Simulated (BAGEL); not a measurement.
**triplet SiHBr at 6 levels**

We compute a comparison of 6 runs (UHF/STO-3G, ROHF/6-31G*, UHF/6-31G*, UHF/def2-TZVP, CASPT2(12,9)/6-31G*, FCI/STO-3G) of triplet SiHBr. 

The calculation is run with BAGEL 1.2.2.

22 further runs of the same task are left out: 3 that didn't finish, 19 set aside as unsound or not needed.

## Step 1: The structure to begin with

The species is SiHBr (3 atoms), meant as a triplet with charge 0. As SMILES of the parent species, `[SiH]Br`. Geometry: relaxed at PBE0-D4/def2-TZVP. That shape belongs to the parent species and isn't relaxed for this state.

Bond lengths: Si1–Br2 2.245 Å, Si1–H3 1.527 Å. Angles: Br2–Si1–H3 94.0°.

## Step 2: The energy at UHF/STO-3G (density fitting with qzvpp-jkfit) (run 1)

input.json

```json
{ "bagel" : [

{
  "title" : "molecule",
  "basis" : "sto-3g",
  "df_basis" : "qzvpp-jkfit",
  "angstrom" : true,
  "geometry" : [
    { "atom" : "Si", "xyz" : [   -0.624700,    0.521900,   -0.296100 ] },
    { "atom" : "Br", "xyz" : [    1.340900,    0.401500,    0.781400 ] },
    { "atom" : "H", "xyz" : [   -0.727100,   -0.988300,   -0.498600 ] }
  ]
},
{
  "title" : "uhf",
  "nopen" : 2
},
{
  "title" : "print",
  "file" : "orbitals.molden",
  "orbitals" : true
}

]}
```

Run with:

```
$ BAGEL_NUM_THREADS=1 BAGEL input.json > input.out
```

Output:

```text
* using 1 threads per process

  ===============================================================
  ===============================================================

  *** Geometry ***

  { "atom" : "Si", "xyz" : [     -1.180512,      0.986248,     -0.559548 ] },
  { "atom" : "Br", "xyz" : [      2.533934,      0.758725,      1.476632 ] },
  { "atom" : "H", "xyz" : [     -1.374020,     -1.867616,     -0.942217 ] },

  Number of auxiliary basis functions:      412

  Since a DF basis is specified, we compute 2- and 3-index integrals:
    o Being stored without compression. Storage requirement is 0.003 GB

  Number of basis functions:       28
  Number of electrons      :       50

    * METHOD: MOLECULE                             0.16

  *** Open-shell HF ***

  === Nuclear Repulsion ===
   126.9735841711

      * DIIS with orbital gradients will be used.

  === UHF iteration (sto-3g) ===
      0      -2830.74643095          0.01181364           0.04
      1      -2830.77177098          0.00333713           0.05
      2      -2830.77503854          0.00195971           0.04
      3      -2830.77677888          0.00060493           0.04
      4      -2830.77713438          0.00021733           0.04
      5      -2830.77728607          0.00009229           0.04
[... 7 lines of this table left out ...]
     13      -2830.77732728          0.00000002           0.04
     14      -2830.77732728          0.00000001           0.04
    * SCF iteration converged.

    * S^2 (UHF) is 2.0032

    * Permanent dipole moment:
           (    1.139906,    -0.446056,     0.588559) a.u.

    * METHOD: UHF                                  0.73

    * METHOD: PRINT                                0.00

  ===============================================================
```

Wall time 1.4 s (1 thread of AMD EPYC 7R43 (Zen 3), shared host); peak memory 0.077 GiB.

## Step 3: The energy at ROHF/6-31G(d) (density fitting with qzvpp-jkfit, spherical functions) (run 2)

job.json

```json
{ "bagel": [

{
  "title": "molecule",
  "basis": "6-31gs.json",
  "df_basis": "qzvpp-jkfit",
  "angstrom": true,
  "geometry": [
    { "atom": "Si", "xyz": [   -0.624700,    0.521900,   -0.296100 ] },
    { "atom": "Br", "xyz": [    1.340900,    0.401500,    0.781400 ] },
    { "atom": "H", "xyz": [   -0.727100,   -0.988300,   -0.498600 ] }
  ]
},
{ "title": "rohf", "nopen": 2 },
{ "title": "print", "file": "orbitals.molden", "orbitals": true }

]}
```

The basis set 6-31G* is read from a file made from the Basis Set Exchange's data (not shown).

Run with:

```
$ BAGEL_NUM_THREADS=1 BAGEL job.json > job.out
```

Output:

```text
* using 1 threads per process

  ===============================================================
  ===============================================================

  *** Geometry ***

  { "atom" : "Si", "xyz" : [     -1.180512,      0.986248,     -0.559548 ] },
  { "atom" : "Br", "xyz" : [      2.533934,      0.758725,      1.476632 ] },
  { "atom" : "H", "xyz" : [     -1.374020,     -1.867616,     -0.942217 ] },

  Number of auxiliary basis functions:      412

  Since a DF basis is specified, we compute 2- and 3-index integrals:
    o Being stored without compression. Storage requirement is 0.009 GB

  Number of basis functions:       52
  Number of electrons      :       50

    * METHOD: MOLECULE                             0.20

  *** Open-shell HF ***

  === Nuclear Repulsion ===
   126.9735841711

      * DIIS with orbital gradients will be used.

  === ROHF iteration (6-31gs.json) ===
      0      -2861.49247250          0.01756306           0.07
      1      -2861.53524097          0.00954852           0.08
      2      -2861.54459138          0.00558888           0.07
      3      -2861.54760753          0.00180155           0.07
      4      -2861.54912252          0.00082973           0.07
      5      -2861.54958371          0.00023264           0.07
[... 7 lines of this table left out ...]
     13      -2861.54974194          0.00000003           0.07
     14      -2861.54974194          0.00000001           0.07
    * SCF iteration converged.

    * S^2 (ROHF) is 2.0000

    * Permanent dipole moment:
           (    0.872557,    -0.233177,     0.460970) a.u.

    * METHOD: ROHF                                 1.26

    * METHOD: PRINT                                0.01

  ===============================================================
```

It took 1.9 s on 1 thread of AMD EPYC 7R43 (Zen 3), shared host; peak memory 0.077 GiB.

Run 3 isn't shown in full; the table further down has it.

## Step 4: A single-point energy at UHF/def2-TZVP (density fitting with qzvpp-jkfit) (run 4)

job.json

```json
{ "bagel" : [

{
  "title" : "molecule",
  "basis" : "def2-tzvp.json",
  "df_basis" : "qzvpp-jkfit",
  "angstrom" : "true",
  "geometry" : [
    { "atom" : "Si", "xyz" : [      -0.624700,       0.521900,      -0.296100 ] },
    { "atom" : "Br", "xyz" : [       1.340900,       0.401500,       0.781400 ] },
    { "atom" : "H", "xyz" : [      -0.727100,      -0.988300,      -0.498600 ] }
  ]
},

{ "title" : "uhf", "nopen" : 2 },

{ "title" : "print", "file" : "orbitals.molden", "orbitals" : "true" }

]}
```

The basis set def2-TZVP is read from a file made from the Basis Set Exchange's data (not shown).

Run with:

```
$ BAGEL_NUM_THREADS=1 BAGEL job.json > job.out
```

Output:

```text
* using 1 threads per process

  ===============================================================
  ===============================================================

  *** Geometry ***

  { "atom" : "Si", "xyz" : [     -1.180512,      0.986248,     -0.559548 ] },
  { "atom" : "Br", "xyz" : [      2.533934,      0.758725,      1.476632 ] },
  { "atom" : "H", "xyz" : [     -1.374020,     -1.867616,     -0.942217 ] },

  Number of auxiliary basis functions:      412

  Since a DF basis is specified, we compute 2- and 3-index integrals:
    o Being stored without compression. Storage requirement is 0.027 GB

  Number of basis functions:       91
  Number of electrons      :       50

    * METHOD: MOLECULE                             0.25

  *** Open-shell HF ***

  === Nuclear Repulsion ===
   126.9735841711

      * DIIS with orbital gradients will be used.

  === UHF iteration (def2-tzvp.json) ===
      0      -2861.84527106          0.01140478           0.16
      1      -2861.88182939          0.00534537           0.17
      2      -2861.89030943          0.00314011           0.15
      3      -2861.89262079          0.00137529           0.16
      4      -2861.89440648          0.00052042           0.15
      5      -2861.89469127          0.00024094           0.16
[... 14 lines of this table left out ...]
     20      -2861.89483972          0.00000001           0.17
     21      -2861.89483972          0.00000001           0.17
    * SCF iteration converged.

    * S^2 (UHF) is 2.0094

    * Permanent dipole moment:
           (    0.636855,    -0.145341,     0.338847) a.u.

    * METHOD: UHF                                  3.89

    * METHOD: PRINT                                0.04

  ===============================================================
```

Run time: 4.8 s. Hardware: 1 thread of AMD EPYC 7R43 (Zen 3), shared host; peak memory 0.1 GiB.

Run 5 isn't shown in full; the table further down has it.

## Step 5: The energy at FCI/STO-3G (density fitting with qzvpp-jkfit) (run 6)

input.json, as its differences from that of step 2:

```diff
@@ -14,9 +14,9 @@
 {
-  "title" : "uhf",
-  "nopen" : 2
+  "title" : "hf"
 },
 {
-  "title" : "print",
-  "file" : "orbitals.molden",
-  "orbitals" : true
+  "title" : "fci",
+  "nstate" : 1,
+  "ncore" : 14,
+  "nspin" : 2
 }
```

Run with:

```
$ BAGEL_NUM_THREADS=1 BAGEL input.json > input.out
```

Output:

```text
* using 1 threads per process

  ===============================================================
  ===============================================================

  *** Geometry ***

  { "atom" : "Si", "xyz" : [     -1.180512,      0.986248,     -0.559548 ] },
  { "atom" : "Br", "xyz" : [      2.533934,      0.758725,      1.476632 ] },
  { "atom" : "H", "xyz" : [     -1.374020,     -1.867616,     -0.942217 ] },

  Number of auxiliary basis functions:      412

[... 21 lines left out ...]
    * SCF iteration converged.
[... 1 line left out ...]
    * Permanent dipole moment:
[... 21 lines left out ...]
     guess   0:   closed 1111111111....       open ..........11..

  === FCI iteration ===

      0  0     -2830.73350972     8.99e-04      0.36
      1  0     -2830.79676344     5.02e-04      0.28
      2  0     -2830.81334019     2.31e-04      0.28
[... 16 lines of this table left out ...]
     19  0     -2830.81683505     1.06e-10      0.31
    ** throwing out 1 trial vectors **
     20  0 *   -2830.81683505     4.27e-11      0.29

     * ci vector, state   0, <S^2> = 2.0000
       2222222222aa..     0.9064254487
       22222222a22a..     0.2750682830
       2222222a222a..    -0.2072915276
       222222a2222a..     0.1180468504

    * METHOD: FCI                                  6.30

  ===============================================================
```

Run time: 7.5 s. Hardware: 1 thread of AMD EPYC 7R43 (Zen 3), shared host; peak memory 0.22 GiB.

## Step 6: All runs side by side

| run | level | iteration cap | active rule | energy (Eh) | dipole moment (D) | ⟨S²⟩ | wall time |
| --- | --- | --- | --- | --- | --- | --- | --- |
| 1 | UHF/STO-3G (density fitting with qzvpp-jkfit) | – | – | -2830.777327 | 3.45 | 2.003 | 1.4 s |
| 2 | ROHF/6-31G* (density fitting with qzvpp-jkfit, spherical functions) | – | – | -2861.549742 | 2.58 | 2.000 | 1.9 s |
| 3 | UHF/6-31G* (density fitting with qzvpp-jkfit, spherical functions) | – | – | -2861.551908 | 2.52 | 2.007 | 2.5 s |
| 4 | UHF/def2-TZVP (density fitting with qzvpp-jkfit) | – | – | -2861.894840 | 1.87 | 2.009 | 4.8 s |
| 5 | CASPT2(12,9)/6-31G* (density fitting with qzvpp-jkfit, spherical functions) | 200 | valence | -2861.867574 | – | – | 9.3 s |
| 6 | FCI/STO-3G (density fitting with qzvpp-jkfit) | – | – | -2830.816835 | – | – | 7.5 s |

## Step 7: Summary of results

| quantity | value |
| --- | --- |
| run 6: total energy | -2830.81684 Eh |

**Reading.** Against full CI in this basis: UHF +39.5 mEh. Over runs 1, 2, 3, 4 the dipole moment (its size) runs from 1.87 D (UHF/def2-TZVP) to 3.45 D (UHF/STO-3G). In runs 1, 6 the basis is minimal, so the values are rough. All runs together took 28 s, the longest 9.3 s.
